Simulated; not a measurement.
# ScSi2: a trial structure relaxed, part 3 of 3

Where does ScSi2 go from the start given, Cr2B type (I4/mcm, No. 140)?

DFT PBE, scalar-relativistic, plane waves, PAW. The steps go on from the part before.

### 4 Coarse relaxation

input.yaml

```yaml
crystal:
  lattice:
    - [3.6588830522, 0.0, 0.0]
    - [0.0, 3.6588830522, 0.0]
    - [0.0, 0.0, 4.1776456185]
  atoms:
    - { symbol: Sc, position: [0.0, 0.0, 0.5] }
    - { symbol: Si, position: [0.5, 0.0, 0.0] }
    - { symbol: Si, position: [0.0, 0.5, 0.0] }
basis:
  ecutwfc: 420
kpoints:
  mp_grid: { grid: [6, 6, 4] }
hamiltonian:
  xc: pbe
scf:
  occupations: { method: gaussian, width: 0.1 }
  lower_state_search: "off"
output:
  forces: true
  stress: true
  eigenvalues: true
relax:
  adjacent_minimum: "off"
  f_tol: 0.04
  max_steps: 70
  cell: { stress_tol: 0.4 }
```

Run with:

```bash
$ dft run input.yaml --threads 1 --pin off --max-ram 2560MiB --backend cpu --events-out ev --progress --plain --runs-dir out
```

What it wrote, shortened:

```text
Warning: RAYON_NUM_THREADS=1 ignored (pool sized by the plan → 1); use --threads N
[...]
Pseudopotentials: kind: paw
Pseudopotential: Sc, paw, valence charge 11, recommended cutoff 420 eV (normal), Sc.paw
Pseudopotential: Si, paw, valence charge 4, recommended cutoff 420 eV (normal), Si.paw
Functional definition: PBE
[...]
Crystal: 3 atoms, lattice volume = 55.928 Å³
[...]
--- Relaxed structure (1 steps of the walk, 1 accepted, 1 SCFs on fresh bases) ---
  F+E_penalty+E_count = -3408.52447165 eV   max|allowed force component| = 1.085e-30 eV/Å   (the final SCF, on the basis selected at the relaxed cell)
  cell:  # Å, volume = 55.9279 Å³
    - [3.6588830522, 0.0, 0.0]
    - [0.0, 3.6588830522, 0.0]
    - [0.0, 0.0, 4.1776456185]
  atoms:
    - { symbol: Sc, position: [0.0, 0.0, 0.5] }
    - { symbol: Si, position: [0.5, 0.0, 0.0] }
    - { symbol: Si, position: [0.0, 0.5, 0.0] }
```

Wall time 5.1 s (1 thread of AMD EPYC 7R43 (Zen 3), shared host); peak memory 0.38 GiB.

The steps of the relaxation:

```csv
step,energy from step 1 (eV/cell),largest force component (eV/Å),pressure (GPa),volume (Å³)
1,0.0000,0.0000,-0.06,55.93
2,0.0000,0.0000,-0.06,55.93
```

Step 1 is the start. Step 2 repeats the geometry before it on a plane-wave basis chosen anew for that cell, so its energy need not be comparable with the rows above.

|  | before | after | change |
| --- | --- | --- | --- |
| a (Å) | 3.659 | 3.659 | 0.0 % |
| b (Å) | 3.659 | 3.659 | 0.0 % |
| c (Å) | 4.178 | 4.178 | 0.0 % |
| volume (Å³/atom) | 18.64 | 18.64 | 0.0 % |
| shortest distance (Å) | 2.587 | 2.587 | 0.0 % |
| space group (0.01 Å) | P4/mmm | P4/mmm | same |

The run keeps the 16 symmetry operations of the start, so it could not have lowered the symmetry.

### 5 Full relaxation

Edit input.yaml of step 4 so:

```diff
@@ -12,3 +12,3 @@
 kpoints:
-  mp_grid: { grid: [6, 6, 4] }
+  mp_grid: { grid: [12, 12, 12] }
 hamiltonian:
@@ -17,3 +17,2 @@
   occupations: { method: gaussian, width: 0.1 }
-  lower_state_search: "off"
 output:
@@ -24,4 +23,4 @@
   adjacent_minimum: "off"
-  f_tol: 0.04
-  max_steps: 70
-  cell: { stress_tol: 0.4 }
+  f_tol: 0.01
+  max_steps: 80
+  cell: { stress_tol: 0.05 }
```

Run with:

```bash
$ dft run input.yaml --threads 1 --pin off --max-ram 2560MiB --backend cpu --events-out ev --progress --plain --runs-dir out
```

What it wrote, shortened:

```text
Warning: RAYON_NUM_THREADS=1 ignored (pool sized by the plan → 1); use --threads N
[...]
[... 4 set-up lines as earlier in the session ...]
[...]
Crystal: 3 atoms, lattice volume = 55.928 Å³
[...]
  cell:  # Å, volume = 55.7946 Å³
    - [3.647529024184919, 2.303329885255462e-35, 0.0]
    - [2.303329885255462e-35, 3.647529024184919, 0.0]
    - [0.0, 0.0, 4.1936721978498674]
  atoms:
    - { symbol: Sc, position: [1.5078336041765627e-36, -1.1994130942313567e-37, 0.49999999999999994] }
    - { symbol: Si, position: [0.49999999999999994, 3.4268945549466887e-38, 0.0] }
    - { symbol: Si, position: [-1.781985168572302e-36, 0.49999999999999994, 0.0] }
```

It took 65 s on 1 thread of AMD EPYC 7R43 (Zen 3), shared host; peak memory 0.49 GiB.

Relaxation path:

| step | energy from step 1 (eV/cell) | largest force component (eV/Å) | pressure (GPa) | volume (Å³) |
| --- | --- | --- | --- | --- |
| 1 | 0.0000 | 0.0000 | -0.16 | 55.93 |
| 2 | -0.0007 | 0.0000 | -0.10 | 55.87 |
| 3 | -0.0007 | 0.0000 | 0.03 | 55.79 |
| 4 | -0.0007 | 0.0000 | 0.03 | 55.79 |

Step 1 is the start. Step 4 repeats the geometry before it on a plane-wave basis chosen anew for that cell, so its energy need not be comparable with the rows above.

|  | before | after | change |
| --- | --- | --- | --- |
| a (Å) | 3.659 | 3.648 | -0.3 % |
| b (Å) | 3.659 | 3.648 | -0.3 % |
| c (Å) | 4.178 | 4.194 | +0.4 % |
| volume (Å³/atom) | 18.64 | 18.60 | -0.2 % |
| shortest distance (Å) | 2.587 | 2.579 | -0.3 % |
| space group (0.01 Å) | P4/mmm | P4/mmm | same |

Forces and stress were held to the start's 16 operations: a distortion of lower symmetry was not tested.

### 6 Changed: dr2_threshold 1.0e-08, accuracy medium

Edit input.yaml of step 5 so:

```diff
@@ -17,6 +17,7 @@
   occupations: { method: gaussian, width: 0.1 }
+  convergence: { dr2_threshold: 1.0e-08 }
 output:
   forces: true
+  eigenvalues: true
   stress: true
-  eigenvalues: true
 relax:
@@ -26 +27,2 @@
   cell: { stress_tol: 0.05 }
+accuracy: medium
```

Run with:

```bash
$ dft run input.yaml --threads 1 --pin off --max-ram 2560MiB --backend cpu --events-out ev --progress --plain --runs-dir out
```

What it wrote, shortened:

```text
Warning: relax.cell: scf.convergence.dr2_threshold = 1e-8 eV is looser than the 3e-10 eV advised for a relaxation that steers and ends on the stress (1e-10 eV for each atom of the cell: 3). What an SCF threshold leaves in a stress goes as its square root, and in the free energy as the [...]
Warning: RAYON_NUM_THREADS=1 ignored (pool sized by the plan → 1); use --threads N
[...]
[... 3 set-up lines as earlier in the session ...]
[...]
--- Relaxed structure (3 steps of the walk, 3 accepted, 1 SCFs on fresh bases) ---
  F+E_penalty+E_count = -3408.56159346 eV   max|allowed force component| = 4.273e-31 eV/Å   (the final SCF, on the basis selected at the relaxed cell)
  cell:  # Å, volume = 55.7946 Å³
    - [3.6475290395087288, -4.606659770510924e-35, 0.0]
    - [-4.606659770510924e-35, 3.6475290395087288, 0.0]
    - [0.0, 0.0, 4.193672139734124]
  atoms:
    - { symbol: Sc, position: [1.096606257582955e-36, -6.853789109893468e-38, 0.5] }
    - { symbol: Si, position: [0.5, 3.4268945549467555e-38, 0.0] }
    - { symbol: Si, position: [-1.5763714952754982e-36, 0.5, 0.0] }
```

Wall time 56 s (1 thread of AMD EPYC 7R43 (Zen 3), shared host); peak memory 0.46 GiB.

| run | ending | energy change | pressure (GPa) | gap (eV) | force (eV/Å) | cycles | time |
| --- | --- | --- | --- | --- | --- | --- | --- |
| step 5 | converged | 0 | 0.0 | 0.00 | 0.00 | - | 65 s |
| variant | converged | 0.0 meV/atom | 0.0 | 0.00 | 0.00 | - | 56 s |

Same state: the changed convergence setting leaves the energy within 0.5 meV/atom.

### 7 Results

The summary covers parts 1 to 3. Changes of volume or cell count from the first structure of part 1.

Formation energies count from the elements, computed with the same settings in runs not shown here.

```
                          quantity                                                                      value
                              cell  a = 3.648 Å, b = 3.648 Å, c = 4.194 Å, α = 90.00°, β = 90.00°, γ = 90.00°
                       space group                                                           P4/mmm (No. 123)
                            volume                                                              18.60 Å³/atom
                   gap on the mesh                                                               none (metal)
formation energy from the elements                                                             -0.377 eV/atom
```

The structure ended in another space group than at the start: I4/mcm to P4/mmm. With -0.38 eV/atom it lies under the elements, which doesn't yet make it stable against other compounds of them.
